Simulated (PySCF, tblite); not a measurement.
**C₆H₁₅BN₂: geometry, infrared bands and NMR shifts**

Aim: predict the infrared bands and NMR shifts of C₆H₁₅BN₂ (`C=C[BH2-][N@@H+](C)[C@@H]1C[C@@H]1N`).

The runs use tblite 0.8.0 and PySCF 2.14.0, with density-fitted response routines of our own; the level of theory stands in each step. All values are computed, except where a source is named. Atoms are numbered from 0 throughout.

## Step 1: The molecule as given

24 atoms, charge 0, multiplicity 1; geometry from: force field or distance geometry start.

Bonds of the start (Å): C0–C1 1.32, C1–B2 1.54, B2–N3 1.55, N3–C4 1.48, N3–C5 1.45, C5–C6 1.51, C6–C7 1.52, C7–N8 1.44, C7–C5 1.47, C0–H9 1.09, C0–H10 1.09, C1–H11 1.11, B2–H12 1.20, B2–H13 1.20, N3–H14 1.01, C4–H15 1.10, C4–H16 1.10, C4–H17 1.11, C5–H18 1.13, C6–H19 1.11, C6–H20 1.09, C7–H21 1.12, N8–H22 1.06, N8–H23 1.06.

## Step 2: Optimising the geometry with GFN2-xTB

The job: settings as JSON, then the geometry in Å.

```
{"job": {"kind": "relax", "xc": "GFN2-xTB", "basis": "xTB"}, "charge": 0, "multiplicity": 1}
C      2.838200     0.899700    -0.515300
C      2.673700    -0.138600     0.283900
B      1.351500    -0.865000     0.587400
N      0.196800    -0.507100    -0.380200
C     -0.337900    -1.826400    -0.774900
C     -0.849600     0.045200     0.451200
C     -2.223900    -0.038000    -0.175000
C     -1.565900     1.293100     0.153900
N     -1.317400     2.117000    -0.996600
H      2.008900     1.361900    -1.055500
H      3.844700     1.312200    -0.628200
H      3.579400    -0.531200     0.799000
H      1.564000    -2.047000     0.534800
H      0.972000    -0.702200     1.713000
H      0.464500     0.046300    -1.186300
H     -0.949900    -1.725800    -1.687400
H      0.471600    -2.560600    -0.854000
H     -1.002900    -2.146500     0.048900
H     -0.792300    -0.268500     1.530800
H     -2.978600    -0.453900     0.531500
H     -2.336900    -0.230800    -1.237900
H     -2.101000     1.820300     0.985500
H     -2.171400     2.039000    -1.612300
H     -1.349500     3.126600    -0.675400
```

Launch:

```bash
OMP_NUM_THREADS=1 python probes_run.py task.json out
```

The driver reads the jobs from task.json and runs them one after another.

Standard output:

```text
step      E/eV     max force
  0    -746.80000    2.277
  1    -747.13990    1.367
  2    -747.33842    0.835
  3    -747.48055    0.885
  4    -747.59406    0.771
  5    -747.67264    0.642
  6    -747.73691    0.624
  7    -747.78454    0.454
  8    -747.82279    0.438
  9    -747.85702    0.404
 10    -747.88523    0.409
 11    -747.90424    0.302
 12    -747.92051    0.277
 13    -747.93820    0.293
 14    -747.95553    0.333
 15    -747.96997    0.249
 16    -747.98295    0.258
 17    -747.99554    0.278
 18    -748.00751    0.279
 19    -748.01965    0.258
 20    -748.03399    0.298
 21    -748.05369    0.383
 22    -748.08002    0.394
 23    -748.10922    0.414
 24    -748.13603    0.353
 25    -748.15768    0.295
 26    -748.17676    0.276
 27    -748.19444    0.242
 28    -748.20919    0.259
 29    -748.22036    0.362
 30    -748.23351    0.326
 31    -748.24563    0.201
 32    -748.25606    0.182
 33    -748.25873    0.129
 34    -748.26153    0.104
 35    -748.26310    0.106
 36    -748.26450    0.080
 37    -748.26551    0.085
 38    -748.26665    0.085
 39    -748.26803    0.113
 40    -748.26959    0.103
 41    -748.27111    0.080
 42    -748.27264    0.096
 43    -748.27426    0.098
 44    -748.27612    0.129
 45    -748.27819    0.113
 46    -748.28051    0.107
 47    -748.28267    0.091
 48    -748.28441    0.094
 49    -748.28574    0.087
 50    -748.28705    0.074
 51    -748.28859    0.085
 52    -748.29051    0.119
 53    -748.29257    0.107
 54    -748.29486    0.115
 55    -748.29747    0.169
 56    -748.30115    0.150
 57    -748.30546    0.203
 58    -748.31031    0.165
 59    -748.31470    0.202
 60    -748.32144    0.217
 61    -748.32844    0.262
 62    -748.33969    0.278
 63    -748.34886    0.270
 64    -748.35557    0.141
 65    -748.35911    0.338
 66    -748.36420    0.210
 67    -748.37416    0.133
 68    -748.37965    0.177
 69    -748.38635    0.159
 70    -748.39375    0.179
 71    -748.40327    0.274
 72    -748.40544    0.487
 73    -748.41577    0.181
 74    -748.41980    0.117
 75    -748.42727    0.137
 76    -748.43244    0.141
 77    -748.43829    0.123
 78    -748.44121    0.106
 79    -748.44330    0.092
 80    -748.44515    0.090
 81    -748.44706    0.096
 82    -748.44810    0.068
 83    -748.44886    0.063
 84    -748.44945    0.059
 85    -748.45015    0.063
 86    -748.45061    0.040
 87    -748.45116    0.041
 88    -748.45156    0.037
 89    -748.45185    0.044
 90    -748.45206    0.040
 91    -748.45233    0.040
 92    -748.45271    0.049
 93    -748.45316    0.054
 94    -748.45357    0.048
 95    -748.45395    0.044
 96    -748.45438    0.042
 97    -748.45491    0.051
 98    -748.45545    0.049
 99    -748.45586    0.039
100    -748.45616    0.041
101    -748.45645    0.040
102    -748.45680    0.036
103    -748.45715    0.040
104    -748.45746    0.035
105    -748.45773    0.040
106    -748.45804    0.047
107    -748.45842    0.045
108    -748.45884    0.050
109    -748.45933    0.046
110    -748.45995    0.058
111    -748.46075    0.071
112    -748.46175    0.076
113    -748.46291    0.071
114    -748.46410    0.060
115    -748.46518    0.064
116    -748.46610    0.055
117    -748.46678    0.048
118    -748.46729    0.048
119    -748.46783    0.066
120    -748.46858    0.075
121    -748.46943    0.062
122    -748.47016    0.056
123    -748.47077    0.055
124    -748.47137    0.058
125    -748.47227    0.057
126    -748.47300    0.055
127    -748.47374    0.059
128    -748.47440    0.056
129    -748.47511    0.059
130    -748.47573    0.045
131    -748.47619    0.047
132    -748.47650    0.038
133    -748.47677    0.038
134    -748.47707    0.032
135    -748.47733    0.031
136    -748.47753    0.032
137    -748.47772    0.029
138    -748.47792    0.029
139    -748.47811    0.032
140    -748.47827    0.031
141    -748.47843    0.028
142    -748.47861    0.031
143    -748.47883    0.031
144    -748.47903    0.031
145    -748.47921    0.031
146    -748.47939    0.029
147    -748.47960    0.032
148    -748.47981    0.031
149    -748.47996    0.031
150    -748.48005    0.022
151    -748.48011    0.014
152    -748.48016    0.016
153    -748.48020    0.018
154    -748.48024    0.016
155    -748.48028    0.014
156    -748.48033    0.014
157    -748.48037    0.014
158    -748.48041    0.015
159    -748.48046    0.018
160    -748.48051    0.017
161    -748.48056    0.013
162    -748.48059    0.008
```

Along the way: (not every step is listed)

```tsv
step	energy from step 0 (eV)	largest force (eV/Å)
0	0.0000	2.2770
1	-0.3399	1.3671
2	-0.5384	0.8350
3	-0.6806	0.8847
4	-0.7941	0.7710
5	-0.8726	0.6418
6	-0.9369	0.6240
7	-0.9845	0.4538
8	-1.0228	0.4378
22	-1.2800	0.3938
36	-1.4645	0.0801
50	-1.4871	0.0735
64	-1.5556	0.1410
78	-1.6412	0.1057
92	-1.6527	0.0494
106	-1.6580	0.0471
120	-1.6686	0.0752
134	-1.6771	0.0319
148	-1.6798	0.0314
157	-1.6804	0.0139
158	-1.6804	0.0151
159	-1.6805	0.0181
160	-1.6805	0.0173
161	-1.6806	0.0129
162	-1.6806	0.0079
```

Distances of close pairs at the start and the end, largest changes first:

```tsv
bond	before (Å)	after (Å)	change (Å)
B2–N3	1.548	1.640	+0.092
C1–B2	1.539	1.597	+0.058
N8–H23	1.060	1.016	-0.044
C5–H18	1.126	1.082	-0.044
N8–H22	1.056	1.013	-0.042
C6–H19	1.114	1.078	-0.036
C5–C7	1.469	1.502	+0.032
C7–H21	1.121	1.090	-0.030
```

The next job starts from the end point, and lists it.

## Step 3: Infrared spectrum with GFN2-xTB

The job: settings as JSON, then the geometry in Å.

```
{"job": {"kind": "ir", "xc": "GFN2-xTB", "basis": "xTB"}, "charge": 0, "multiplicity": 1}
C      2.699240     0.307971    -1.204952
C      2.554165    -0.058494     0.060386
B      1.222062    -0.357845     0.888697
N     -0.022435    -0.516149    -0.167534
C      0.029669    -1.781580    -0.891877
C     -1.298946    -0.289333     0.462041
C     -2.494616     0.040008    -0.387601
C     -1.823867     1.116986     0.421813
N     -1.012545     2.043990    -0.315669
H      1.866266     0.437440    -1.885990
H      3.663312     0.510646    -1.651451
H      3.470643    -0.141357     0.639103
H      1.277743    -1.380225     1.503940
H      0.946424     0.569613     1.596001
H      0.120343     0.261024    -0.815050
H     -0.743159    -1.837529    -1.661415
H      1.011371    -1.884929    -1.347369
H     -0.110872    -2.598221    -0.185841
H     -1.438557    -0.881839     1.356492
H     -3.464338    -0.318518    -0.080988
H     -2.356608     0.087164    -1.456889
H     -2.345939     1.484683     1.305490
H     -1.542773     2.865022    -0.583808
H     -0.218318     2.341236     0.243493
```

Standard output:

```text
mode    cm-1     km/mol
  1      54.5      0.43
  2      77.8      7.81
  3     110.4      2.27
  4     149.6     11.04
  5     170.0      1.79
  6     219.1      7.57
  7     233.3      3.53
  8     272.2     45.25
  9     292.3      7.38
 10     359.3      3.52
 11     388.2      3.31
 12     417.1      0.77
 13     459.3      0.16
 14     505.5      1.04
 15     565.9      8.68
 16     705.5     39.40
 17     825.6     11.23
 18     836.9      1.03
 19     851.7     16.19
 20     868.4     16.71
 21     891.2     20.01
 22     895.8     37.15
 23     919.2     89.07
 24     963.2     10.60
 25     995.1      7.13
 26    1012.3     22.41
 27    1032.2     10.12
 28    1043.0      5.51
 29    1056.9      2.40
 30    1063.2     17.04
 31    1081.1      4.80
 32    1085.7     24.18
 33    1119.4    168.07
 34    1139.2      5.44
 35    1154.5     33.44
 36    1176.2     61.92
 37    1180.9     13.51
 38    1209.2     13.60
 39    1234.4     61.05
 40    1243.0      2.57
 41    1282.0      3.93
 42    1297.4      2.29
 43    1340.7     83.70
 44    1395.4     20.34
 45    1405.9      1.61
 46    1457.0     11.61
 47    1461.8     19.28
 48    1470.9     12.91
 49    1484.0     12.36
 50    1543.3     31.11
 51    1684.6      2.17
 52    2376.6    265.89
 53    2426.6    233.50
 54    2939.9     69.62
 55    2982.4     38.40
 56    3000.0     57.15
 57    3018.8    148.38
 58    3034.7     14.44
 59    3046.6    109.33
 60    3051.2      8.27
 61    3062.5     15.25
 62    3096.5     14.19
 63    3113.8     25.33
 64    3266.9     28.29
 65    3379.5      2.92
 66    3420.0      2.76
```

The strongest bands and the atoms that carry them (share of the mass-weighted mode):

```tsv
cm⁻¹	km/mol	atoms
919	89.1	H22 27 %, H23 26 %, N8 11 %
1119	168.1	H12 35 %, B2 19 %, H13 11 %
1341	83.7	H14 27 %, C7 24 %, H21 15 %
2377	265.9	H13 85 %
2427	233.5	H12 87 %
2940	69.6	H21 93 %
3019	148.4	H9 89 %
3047	109.3	H10 83 %
```

## Step 4: Nuclear shieldings: PBE0/pcSseg-1

The job, as its differences from that of step 3:

```diff
@@ -1,2 +1,2 @@
-{"job": {"kind": "ir", "xc": "GFN2-xTB", "basis": "xTB"}, "charge": 0, "multiplicity": 1}
+{"job": {"kind": "nmr", "xc": "PBE0", "basis": "pcSseg-1"}, "charge": 0, "multiplicity": 1}
 C      2.699240     0.307971    -1.204952
```

With the program's defaults for keys left out, this is: GIAO PBE0/pcSseg-1 NMR shielding, non-relativistic, gas phase.

Standard output:

```text
coarse grid: 19032 points
cycle   1  E = -371.3374141068  dE =  1.165e+00  |g| = 5.391e-01  |ddm| = 4.196e+00
cycle   2  E = -371.3316858076  dE =  5.728e-03  |g| = 5.890e-01  |ddm| = 1.164e+00
cycle   3  E = -371.4192767774  dE = -8.759e-02  |g| = 9.258e-02  |ddm| = 6.338e-01
cycle   4  E = -371.4209302172  dE = -1.653e-03  |g| = 3.966e-02  |ddm| = 9.481e-02
cycle   5  E = -371.4212927005  dE = -3.625e-04  |g| = 1.084e-02  |ddm| = 3.760e-02
cycle   6  E = -371.4213223726  dE = -2.967e-05  |g| = 3.125e-03  |ddm| = 1.413e-02
cycle   7  E = -371.4213246395  dE = -2.267e-06  |g| = 7.617e-04  |ddm| = 3.627e-03
final grid: 181024 points
cycle   8  E = -371.4696359123  dE = -8.231e-05  |g| = 1.047e-02  |ddm| = 4.746e-02
cycle   9  E = -371.4696299923  dE =  5.920e-06  |g| = 1.173e-02  |ddm| = 2.156e-02
cycle  10  E = -371.4696645616  dE = -3.457e-05  |g| = 1.049e-03  |ddm| = 1.173e-02
cycle  11  E = -371.4696647858  dE = -2.242e-07  |g| = 3.572e-04  |ddm| = 1.180e-03
cycle  12  E = -371.4696648125  dE = -2.668e-08  |g| = 1.107e-04  |ddm| = 3.453e-04
cycle  13  E = -371.4696648154  dE = -2.914e-09  |g| = 4.013e-05  |ddm| = 1.454e-04
cycle  14  E = -371.4696648158  dE = -3.857e-10  |g| = 8.068e-06  |ddm| = 3.672e-05
converged SCF energy = -371.4696648158

GIAO shielding tensors (ppm)
atom      isotropic    diamagn.    paramagn.     s11        s22        s33       span
  0 C       72.780     257.826    -185.046    -40.995     91.196    168.140    209.135
  1 C       23.962     258.313    -234.351   -112.851     10.356    174.381    287.232
  2 B      114.313     189.360     -75.047     99.949    103.830    139.159     39.210
  3 N      217.297     323.256    -105.959    200.743    217.886    233.261     32.518
  4 C      147.714     246.973     -99.258    122.087    133.777    187.279     65.192
  5 C      144.595     243.917     -99.323    107.011    129.074    197.699     90.688
  6 C      170.393     256.232     -85.839    142.446    163.308    205.425     62.979
  7 C      155.688     250.068     -94.380    130.597    137.204    199.263     68.665
  8 N      230.644     317.497     -86.853    201.417    235.926    254.589     53.172
  9 H       26.978      35.657      -8.679     23.743     25.571     31.620      7.877
 10 H       26.256      28.806      -2.550     23.893     24.740     30.135      6.242
 11 H       24.697      30.059      -5.362     22.313     24.906     26.873      4.560
 12 H       29.280      32.561      -3.281     26.165     27.682     33.991      7.827
 13 H       29.133      33.200      -4.067     25.424     28.247     33.728      8.303
 14 H       27.311      36.322      -9.011     17.957     28.262     35.715     17.758
 15 H       29.458      30.423      -0.965     24.328     28.211     35.836     11.509
 16 H       28.329      30.572      -2.242     22.463     28.277     34.248     11.785
 17 H       29.372      30.022      -0.651     25.719     26.625     35.771     10.051
 18 H       29.406      31.725      -2.319     23.091     27.964     37.164     14.073
 19 H       31.022      31.181      -0.159     25.518     26.126     41.423     15.904
 20 H       31.379      32.394      -1.015     26.443     29.699     37.996     11.553
 21 H       28.983      30.884      -1.901     21.860     26.638     38.451     16.590
 22 H       30.397      29.797       0.599     22.397     27.135     41.658     19.261
 23 H       29.954      33.398      -3.445     22.125     28.250     39.485     17.360
```

Run time: 90 s. Hardware: 1 thread of Arm Neoverse N1, shared host; peak memory 1.1 GiB.

The references, computed at this level on geometries of the same kind, shield at (ppm): ¹H TMS 31.72, ¹³C TMS 186.9, ¹⁵N NH3 267.7, ¹¹B BF3·OEt2 100.1. Their shielding less the atom's gives the shift. The references are single molecules in the gas phase, so shifts against H2O, NH3, PH3, H3PO4 or CFCl3 are not on the usual liquid scales and can be off by tens of ppm. Atoms listed in one row are averaged.

```tsv
atoms	environment	σ (ppm)	δ (ppm)	δ scaled to CDCl3
C1	alkene CH	24.0	163.0	157.1
C0	terminal =CH2 carbon	72.8	114.1	109.5
C5	three-membered-ring carbon	144.6	42.3	39.4
C4	methyl carbon bonded to N	147.7	39.2	36.4
C7	three-membered-ring carbon	155.7	31.2	28.6
C6	three-membered-ring carbon	170.4	16.5	14.2
H11	hydrogen on an alkene CH	24.70	7.02	6.72
H10	hydrogen on a terminal =CH2 carbon	26.26	5.46	5.25
H9	hydrogen on a terminal =CH2 carbon	26.98	4.74	4.57
H14	hydrogen on a donor nitrogen of a Lewis adduct	27.31	4.41	–
H21	hydrogen on a three-membered-ring carbon	28.98	2.73	2.68
H15, H16, H17	hydrogen on a methyl carbon bonded to N	29.05	2.66	2.62
H13	hydrogen on a boron bonded to C, N	29.13	2.58	–
H12	hydrogen on a boron bonded to C, N	29.28	2.44	–
H18	hydrogen on a three-membered-ring carbon	29.41	2.31	2.28
H22, H23	hydrogen on an amine nitrogen	30.18	1.54	–
H19	hydrogen on a three-membered-ring carbon	31.02	0.69	0.76
H20	hydrogen on a three-membered-ring carbon	31.38	0.34	0.42
B2	boron bonded to C, N, 2 H	114.3	-14.2	–
N3	donor nitrogen of a Lewis adduct	217.3	50.4	–
N8	amine nitrogen	230.6	37.1	–
```

The scaled column applies a straight-line fit of computed shieldings to shifts measured in CDCl3 (root-mean-square error 0.16 ppm for H, 1.9 ppm for C).

Charges from the same density, by scheme (e):

```tsv
atoms	Mulliken	IAO	Hirshfeld	ESP fit
C0	-0.26	-0.36	-0.14	-0.55
C1	-0.35	-0.22	-0.11	-0.10
B2	0.12	-0.24	-0.04	-0.08
N3	-0.50	-0.14	0.00	0.08
C4	-0.09	-0.31	-0.05	-0.35
C5	-0.05	-0.04	0.02	-0.17
C6	-0.13	-0.32	-0.10	-0.37
C7	-0.07	-0.03	0.01	0.23
N8	-0.44	-0.57	-0.20	-0.92
```

Mayer bond orders: C0–C1 1.97, C1–B2 0.92, B2–N3 0.59, N3–C4 0.94, N3–C5 0.93, C5–C6 0.96, C6–C7 0.93, C7–N8 1.06, C7–C5 0.94.

Ring of atoms C5, C6, C7: NICS(0) -40.3, NICS(1) -8.3, NICS(1)zz -19.5 ppm (means of both faces; NICS(1) differs between them: -9.4 and -7.2).

The two faces differ (NICS(1)zz -24.6 and -14.4 ppm).

In rings of three or four atoms NICS is ruled by the nearby σ bonds, so it says little on aromaticity.

## Step 5: Summary of results

```
                                                              quantity                                                                       value
                             strongest single infrared mode (GFN2-xTB)                                                       2377 cm⁻¹, 266 km/mol
                                          zero-point energy (GFN2-xTB)                                                              129.9 kcal/mol
                                ¹³C shifts against TMS (PBE0/pcSseg-1)                                    163.0, 114.1, 42.3, 39.2, 31.2, 16.5 ppm
¹H shifts against TMS (PBE0/pcSseg-1, means over atoms taken as alike)  7.02, 5.46, 4.74, 4.41, 2.73, 2.66, 2.58, 2.44, 2.31, 1.54, 0.69, 0.34 ppm
                           ¹¹B shifts against BF3·OEt2 (PBE0/pcSseg-1)                                                                   -14.2 ppm
                                ¹⁵N shifts against NH3 (PBE0/pcSseg-1)                                                              50.4, 37.1 ppm
```

What this shows: The optimisation took 162 steps and gained 1.681 eV; among the close pairs (by a distance rule), B2–N3 changed most, from 1.548 to 1.640 Å. No mode is imaginary among the 66: a minimum at this level. The strongest single mode, at 2377 cm⁻¹, moves mainly H13. Unscaled tight-binding wavenumbers are off by several per cent, some by more. Its intensities can rank the bands wrongly. C1 (alkene CH) lies farthest downfield among carbon, at 163.0 ppm; as expected for a trigonal carbon in a double bond. The most deshielded hydrogen is H11 (hydrogen on an alkene CH), at 7.02 ppm: attached to an sp2 carbon and in the plane of the double bond. At PBE0/pcSseg-1: The widest tensor belongs to C1: span 287 ppm, with a paramagnetic part of -234 ppm.
